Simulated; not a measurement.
# PtS2 (1T monolayer type, one sheet): Wannier functions and tight-binding models

Aim: build maximally localised Wannier functions for PtS2 (1T monolayer type, one sheet) from several sets of trial orbitals, and check spreads and centres, and how well the models interpolate the bands. The runs, in order: PBE, anion s p, 6×6×1; PBE, anion s p, 12×12×1; PBE, anion p, 6×6×1; PBE, metal d and anion p, 6×6×1; PBE, metal d and anion p, disentangled, 6×6×1; PBE, metal d, 6×6×1; r2SCAN, anion s p, 6×6×1; r2SCAN, metal d and anion p, disentangled, 6×6×1; r2SCAN, anion p, 6×6×1; PBE with spin-orbit coupling, anion s p, 6×6×1 (level, trial orbitals, Wannier mesh).

Program: an electronic-structure code. Level of theory: plane waves, PAW. These are calculated values, not measurements.

2 further runs of the same task are left out: 2 that didn't finish.

## (1) The system as given

It takes space group P-3m1 (No. 164, trigonal). Conventional cell: a = 3.538 Å, b = 3.538 Å, c = 29.685 Å, α = 90.00°, β = 90.00°, γ = 120.00°. Pt (site symmetry -3m) has 6 S at 2.39 Å as nearest neighbours. S (site symmetry 3m) is surrounded by 3 Pt at 2.39 Å.

Structure file:

```cif
data_structure
_symmetry_space_group_name_H-M 'P-3m1'
_symmetry_Int_Tables_number 164
_cell_length_a 3.5380
_cell_length_b 3.5380
_cell_length_c 29.6850
_cell_angle_alpha 90.000
_cell_angle_beta 90.000
_cell_angle_gamma 120.000
_cell_volume 321.80
loop_
_atom_site_label
_atom_site_type_symbol
_atom_site_symmetry_multiplicity
_atom_site_Wyckoff_symbol
_atom_site_fract_x
_atom_site_fract_y
_atom_site_fract_z
_atom_site_occupancy
Pt1 Pt 1 a 0.00000 0.00000 0.00000 1
S1 S 2 d 0.33333 0.66667 0.04176 1
```

Cell and atoms come from an earlier r2SCAN relaxation. The cell holds one sheet and vacuum, and is periodic in the plane alone; ε, where given, is a mean over the whole height of the cell, so ε₂ and ε₁ − 1 scale inversely with that height and aren't the sheet's own values. Spin-orbit coupling, which matters for Pt, is in the runs so named alone.

## (2) PBE, anion s p, 6×6×1

File input.yaml:

```yaml
crystal:
  lattice:
    - [3.5380032266, 0.0, 0.0]
    - [-1.7690016133, 3.0640006729, 0.0]
    - [0.0, 0.0, 29.6849614792]
  atoms:
    - { symbol: Pt, position: [0.0, 0.0, 0.3031838194] }
    - { symbol: S, position: [0.3333333333, 0.6666666667, 0.3449445073] }
    - { symbol: S, position: [0.6666666667, 0.3333333333, 0.2614231315] }
  periodic: [true, true, false]
kpoints:
  mp_grid: { grid: [6, 6, 1] }
  band_path:
    path:
      - [0, 0, 0]
      - [0.5, 0, 0]
      - [0.3333333333333, 0.3333333333333, 0]
      - [0, 0, 0]
    npoints: 10
hamiltonian:
  xc: pbe
scf:
  occupations: { method: fixed }
  n_extra_bands: 6
output:
  forces: false
  stress: false
  eigenvalues: true
  wannier:
    kmesh: [6, 6, 1]
    projections: [{ species: S, l: s, shell: 3 }, { species: S, l: p, shell: 3 }]
    minimise: true
    write_hr: true
    conv_tol: 1.0e-08
    max_iter: 3000
```

Output:

```text
scf.n_extra_bands = 6 over 15 filled bands (N_el = 30.0): the run solves 21 bands
Engine: dft, x86_64-unknown-linux-gnu
Pseudopotentials: kind: paw
Pseudopotential: Pt, paw, valence charge 18, recommended cutoff 420 eV (normal), Pt.paw
Pseudopotential: S, paw, valence charge 6, recommended cutoff 420 eV (normal), S.paw
Functional definition: PBE
  parameter kappa = 0.804
  parameter beta = 0.06672455060314922
  exchange = pbe_x(kappa = kappa, mu = beta*pi^2/3)
  correlation = pbe_c(beta = beta)
Crystal: 3 atoms, lattice volume = 321.798 Å³
Basis set: ecut = 420 eV, 6249 PW (Γ)
Bands: 21, of which v1, the nominal top of the filled ones, is band 15 counted from 1 (14 counted from 0)
Symmetry: 12 space group operations
Space group: P-3m1 (ITA 164), of the structure as read, at distance tolerance 6.9e-5 Å
k-points: 7 of 36
Non-local potential: Pt, projectors of the file, l = 0: 3, l = 1: 2, l = 2: 2, l = 3: 1
Non-local potential: S, projectors of the file, l = 0: 2, l = 1: 2, l = 2: 2
PAW form: soft (Blöchl's): semilocal exchange-correlation on the pseudo side does not see the compensation charge
PAW one-centre angular grid: Pt, 590 points (default); XC on 64 Gauss nodes
PAW one-centre angular grid: S, 110 points (default); XC on 64 Gauss nodes
Initial density: superposition of atomic densities (neutral atoms: chi_scale 0, normalization atom), corrected by the library's trained network
Initial wavefunctions: pseudopotential atomic-orbital guess
Functional: x = pbe(κ = 0.804, μ = 0.2195149727645171), c = pbe(β = 0.06672455060314922)
SCF iter   1: F=—  HF=-14328.242703 eV  |F-HF|=—  |Δ(HF+E_count)|=         —  Δρ=1.17e-3  dr2=3.64e-3  ethr=1.77e-3  ⟨swp⟩=7.7  Hψ=891  notcnv=0  defer=27
preconditioner: auto → none  [insulator: Δε(μ)=2.093 eV  Ē_g=10.562 eV  n_scr=16 (ndim 8)  ℏωp=9.7 eV  f_vac=0.788  ε∞_Penn≈1.8]
SCF iter   2: F=—  HF=-14328.243916 eV  |F-HF|=—  |Δ(HF+E_count)|=   1.21e-3  Δρ=7.94e-4  dr2=2.40e-3  ethr=1.21e-5  ⟨swp⟩=4.6  Hψ=459  notcnv=0  defer=28
SCF iter   3: F=—  HF=-14328.243933 eV  |F-HF|=—  |Δ(HF+E_count)|=   1.68e-5  Δρ=4.81e-4  dr2=1.08e-3  ethr=7.99e-6  ⟨swp⟩=3.0  Hψ=241  notcnv=0  defer=28
SCF iter   4: F=—  HF=-14328.243930 eV  |F-HF|=—  |Δ(HF+E_count)|=   2.44e-6  Δρ=1.98e-4  dr2=1.27e-4  ethr=3.60e-6  ⟨swp⟩=2.4  Hψ=199  notcnv=0  defer=28
SCF iter   5: F=—  HF=-14328.243951 eV  |F-HF|=—  |Δ(HF+E_count)|=   2.06e-5  Δρ=4.21e-5  dr2=2.69e-6  ethr=4.23e-7  ⟨swp⟩=3.0  Hψ=271  notcnv=0  defer=28
SCF iter   6: F=—  HF=-14328.244153 eV  |F-HF|=—  |Δ(HF+E_count)|=   2.02e-4  Δρ=8.64e-6  dr2=1.32e-7  ethr=8.96e-9  ⟨swp⟩=3.4  Hψ=312  notcnv=0  defer=28
SCF iter   7: F=-14328.244154 eV  HF=-14328.244154 eV  |F-HF|=4.91e-10  |Δ(HF+E_count)|=   2.76e-7  Δρ=8.24e-7  dr2=1.50e-9  ethr=3.33e-10  ⟨swp⟩=21.0  Hψ=1123  notcnv=0
SCF 1 converged in 7 iterations: F = -14328.244154 eV  dr2 = 1.50e-9
NSCF: frozen V_eff on 31 k-points, pencils in batches of 32, up to order 96
NSCF: frozen V_eff on 10 k-points, pencils in batches of 32, up to order 84
the Wannier pass solved 10 of the 36 points of its mesh, and has the states at the others by symmetry: states obtained by the crystal's operations at points that were solved too leave a residual of 2.04e-13 eV (read by the count's bands and the next), within 6.67e-6 eV
NSCF: frozen V_eff on 10 k-points, pencils in batches of 32, up to order 108
the Wannier pass solved 10 of the 36 points of its mesh, and has the states at the others by symmetry: states obtained by the crystal's operations at points that were solved too leave a residual of 4.33e-13 eV (read by the count's bands and the next), within 6.67e-6 eV
SCF converged after 7 iterations
Free energy (F): -14328.244154 eV
Harris-Foulkes:  -14328.244154 eV  (|F-HF|=4.91e-10)
Internal energy: -14328.244154 eV  (E = F + TS)
E sigma→0 (E₀):  -14328.244154 eV
Fermi energy:    -6.360502 eV
--- Per-component energies (eV) ---
  E_band       = -808.098116
  E_kinetic    = 849.889754
  E_local      = -50138.362437  (includes V_loc(G=0)·N_el)
  E_nonlocal   = 255.106025
  E_hartree    = 24500.116747
  E_xc         = -455.706670
  E_vxc        = -477.313585  (∫ρ·V_xc dr)
  E_paw        = -10653.864214  (= ΣΔE_a)
  E_vpaw       = -297.646918  (= ΣTr[D̂ρ^β])
  E_aug_tail   = 0.000193  (compensation charges beyond the density's cutoff)
  E_ewald      = 21314.576449
  E_smearing   = -0.000000  (= −TS)
  E_closure    = -0.000000  (closes the sum)
  Σ components = -14328.244154   (vs F -14328.244154, Δ=0.00e0)
--- Band table (eV; the first three rows and the last of 7) ---
  k-point 0: bands = ["-104.8868", "-59.1082", "-59.1082", "-59.0239", "-20.4333", "-18.1951", "-11.9292", "-11.9292", "-11.6335", "-9.2506", "-9.2506", "-7.1700", "-7.0637", "-6.5939", "-6.5939", "-3.0889", "-3.0889", "-0.9063 (-0.9065°)", "-0.5658 (-0.5668°)", "-0.1086", "0.2781"]
  k-point 1: bands = ["-104.8867", "-59.1138", "-59.1096", "-59.0231", "-20.0898", "-18.2696", "-11.8864", "-11.7280", "-11.3206", "-9.8298", "-9.4679", "-8.0846", "-6.6560", "-6.5250", "-6.3685", "-4.2710", "-3.4296", "-0.2233 (-0.2241°)", "-0.0382 (-0.0406°)", "0.6229", "0.8240"]
  k-point 2: bands = ["-104.8865", "-59.1250", "-59.1125", "-59.0217", "-19.2685", "-18.4087", "-12.0049", "-11.4221", "-11.0765", "-10.3539", "-9.3901", "-8.4755", "-7.5323", "-7.1691", "-6.7916", "-4.1414", "-3.4698", "-0.6096", "1.0173 (1.0170°)", "1.2119", "1.5176"]
  k-point 6: bands = ["-104.8864", "-59.1240", "-59.1240", "-59.0206", "-18.4884", "-18.4884", "-11.7432", "-11.5536", "-11.5536", "-9.8148", "-9.8148", "-8.8283", "-8.6583", "-7.0485", "-7.0485", "-4.1653", "-4.1653", "0.5439", "2.6139", "2.6139", "3.0821"]
  ° read free of the cell's end (the report's vacuum.weakly_bound_levels)
Wannier search: line search 1 of at most 3000: gauge-dependent spread (as the search counts it) 3.8887506 Å², largest recent change 2.0e-1 Å² and fall left 1.3e-3 Å² against conv_tol 1.0e-8 Å², 0 stops escaped
```

Wall time 27 s (1 × NVIDIA H100 80GB HBM3 with 2 threads of AMD EPYC 7R13 (Zen 3), shared host); peak host memory 1.2 GiB.

wannier.win, as written (k points left out):

```
! dft wannier90 interface
! projections by site (counted from 0) and shell: 1 3S, 2 3S, 1 3P, 2 3P
! states of the run's bands (counted from 1): 5-6, combinations of 7-17
! their least projectability: 0.8030
num_bands = 8
num_wann  = 8
num_iter  = 2000
conv_tol = 1e-8
conv_window = 5
guiding_centres = true
write_hr = true

begin unit_cell_cart
Ang
  3.5380032265960097  0.0  0.0
  -1.7690016132980049  3.064000672903456  0.0
  0.0  0.0  29.6849614792
end unit_cell_cart

begin atoms_frac
Pt  0.0  0.0  0.3031838194
S  0.3333333333333333  0.6666666666666666  0.3449445073
S  0.6666666666666666  0.3333333333333333  0.2614231315
end atoms_frac

mp_grid = 6 6 1
```

wannier.win names the bands that the functions span: 5-6, combinations of 7-17 (counted from 1; 15 are filled). Combinations are drawn from entangled bands, so such a model needn't follow any one band.

The head of wannier.spreads.toml:

```toml
omega_i_ang2 = 12.350660191508325
omega_d_ang2 = 0.013287336343738064
omega_od_ang2 = 1.7777853436158488
omega_total_ang2 = 14.141732871467912
least_projectability = 0.8030089555691465
b_vectors_match_mmn = true
n_iter = 33
converged = true
rejected_fitted_steps = 1
```

The functions (centres in Å, on-site energies from the top of the filled bands):

| n | x | y | z | spread (Å²) | on-site (eV) | nearest atoms | distance (Å) |
| --- | --- | --- | --- | --- | --- | --- | --- |
| 1 | 0.000 | 2.043 | 10.659 | 1.760 | -3.953 | S2 | 0.42 |
| 2 | 1.769 | 1.021 | 7.341 | 1.760 | -3.953 | S3 | 0.42 |
| 3 | -0.455 | 2.305 | 9.962 | 1.770 | -5.231 | S2 | 0.59 |
| 4 | 0.455 | 2.305 | 9.962 | 1.770 | -5.231 | S2 | 0.59 |
| 5 | 0.000 | 1.518 | 9.962 | 1.770 | -5.231 | S2 | 0.59 |
| 6 | 2.224 | 0.759 | 8.038 | 1.770 | -5.231 | S3 | 0.59 |
| 7 | 1.314 | 0.759 | 8.038 | 1.770 | -5.231 | S3 | 0.59 |
| 8 | 1.769 | 1.546 | 8.038 | 1.770 | -5.231 | S3 | 0.59 |

The largest hoppings ⟨m, 0|H|n, R⟩, one of each Hermitian pair (signs follow the phases of the functions):

| m | n | R | distance (Å) | t (eV) |
| --- | --- | --- | --- | --- |
| 6 | 7 | 0 0 0 | 0.91 | 2.647 |
| 3 | 4 | 0 0 0 | 0.91 | 2.647 |
| 3 | 5 | 0 0 0 | 0.91 | -2.647 |
| 4 | 5 | 0 0 0 | 0.91 | 2.647 |
| 7 | 8 | 0 0 0 | 0.91 | 2.647 |
| 6 | 8 | 0 0 0 | 0.91 | -2.647 |
| 2 | 7 | 0 0 0 | 0.87 | 2.267 |
| 2 | 6 | 0 0 0 | 0.87 | -2.267 |
| 1 | 3 | 0 0 0 | 0.87 | 2.267 |
| 1 | 4 | 0 0 0 | 0.87 | -2.267 |
| 1 | 5 | 0 0 0 | 0.87 | 2.267 |
| 2 | 8 | 0 0 0 | 0.87 | -2.267 |
| 5 | 7 | 0 0 0 | 2.45 | -0.635 |
| 8 | 3 | 1 0 0 | 2.45 | 0.635 |

Interpolated bands at the corners of the path, eV from the top of the filled bands:

| point | e1 | e2 | e3 | e4 | e5 | e6 | e7 | e8 |
| --- | --- | --- | --- | --- | --- | --- | --- | --- |
| Γ | -14.07 | -11.84 | -4.85 | -0.70 | -0.68 | -0.68 | -0.23 | -0.23 |
| M | -12.45 | -12.04 | -6.35 | -3.83 | -1.97 | -1.42 | -0.78 | -0.45 |
| K | -12.13 | -12.13 | -5.38 | -4.34 | -4.34 | -2.30 | -1.19 | -1.19 |
| Γ | -14.07 | -11.84 | -4.85 | -0.70 | -0.68 | -0.68 | -0.23 | -0.23 |

Along the path each interpolated band stays within 0.01, 0.01, 0.80, 0.85, 0.85, 0.77, 0.64, 0.98 eV of the nearest computed level, from the lowest band up.

## (3) PBE, anion s p, 12×12×1

Edit input.yaml of step 2 so:

```diff
@@ -29,3 +29,3 @@
   wannier:
-    kmesh: [6, 6, 1]
+    kmesh: [12, 12, 1]
     projections: [{ species: S, l: s, shell: 3 }, { species: S, l: p, shell: 3 }]
```

Output (excerpt; [...] marks lines left out):

```text
scf.n_extra_bands = 6 over 15 filled bands (N_el = 30.0): the run solves 21 bands
[...]
[... 4 set-up lines as earlier in the session ...]
[...]
Crystal: 3 atoms, lattice volume = 321.798 Å³
Basis set: ecut = 420 eV, 6249 PW (Γ)
[...]
SCF converged after 7 iterations
Free energy (F): -14328.244154 eV
[...]
E sigma→0 (E₀):  -14328.244154 eV
Fermi energy:    -6.360502 eV
[...]
--- Band table (eV; the first three rows and the last of 7) ---
[... band rows left out ...]
[...]
  ° read free of the cell's end (the report's vacuum.weakly_bound_levels)
Wannier search: line search 1 of at most 3000: gauge-dependent spread (as the search counts it) 4.0423770 Å², largest recent change 2.9e-1 Å² and fall left 1.5e-3 Å² against conv_tol 1.0e-8 Å², 0 stops escaped
```

Wall time 51 s (1 × NVIDIA H100 80GB HBM3 with 2 threads of AMD EPYC 7R13 (Zen 3), shared host); peak host memory 1.3 GiB.

wannier.win names the bands that the functions span: 5-6, combinations of 7-17 (counted from 1; 15 are filled). Combinations are drawn from entangled bands, so such a model needn't follow any one band.

The head of wannier.spreads.toml:

```toml
omega_i_ang2 = 17.779576847818703
omega_d_ang2 = 0.011606598716211614
omega_od_ang2 = 1.7774366359697493
omega_total_ang2 = 19.568620082504665
least_projectability = 0.8030089555701541
b_vectors_match_mmn = true
n_iter = 34
converged = true
rejected_fitted_steps = 0
```

The functions (centres in Å, on-site energies from the top of the filled bands):

| n | x | y | z | spread (Å²) | on-site (eV) | nearest atoms | distance (Å) |
| --- | --- | --- | --- | --- | --- | --- | --- |
| 1 | 0.000 | 2.043 | 10.659 | 2.348 | -3.916 | S2 | 0.42 |
| 2 | 1.769 | 1.021 | 7.341 | 2.348 | -3.916 | S3 | 0.42 |
| 3 | 0.463 | 2.310 | 9.960 | 2.479 | -5.257 | S2 | 0.60 |
| 4 | -0.463 | 2.310 | 9.960 | 2.479 | -5.257 | S2 | 0.60 |
| 5 | 0.000 | 1.508 | 9.960 | 2.479 | -5.257 | S2 | 0.60 |
| 6 | 1.306 | 0.754 | 8.040 | 2.479 | -5.257 | S3 | 0.60 |
| 7 | 2.232 | 0.754 | 8.040 | 2.479 | -5.257 | S3 | 0.60 |
| 8 | 1.769 | 1.556 | 8.040 | 2.479 | -5.257 | S3 | 0.60 |

Along the path each interpolated band stays within 0.00, 0.00, 0.92, 0.85, 0.85, 0.75, 0.65, 0.98 eV of the nearest computed level, from the lowest band up.

(Part 1 of 4 ends here.)
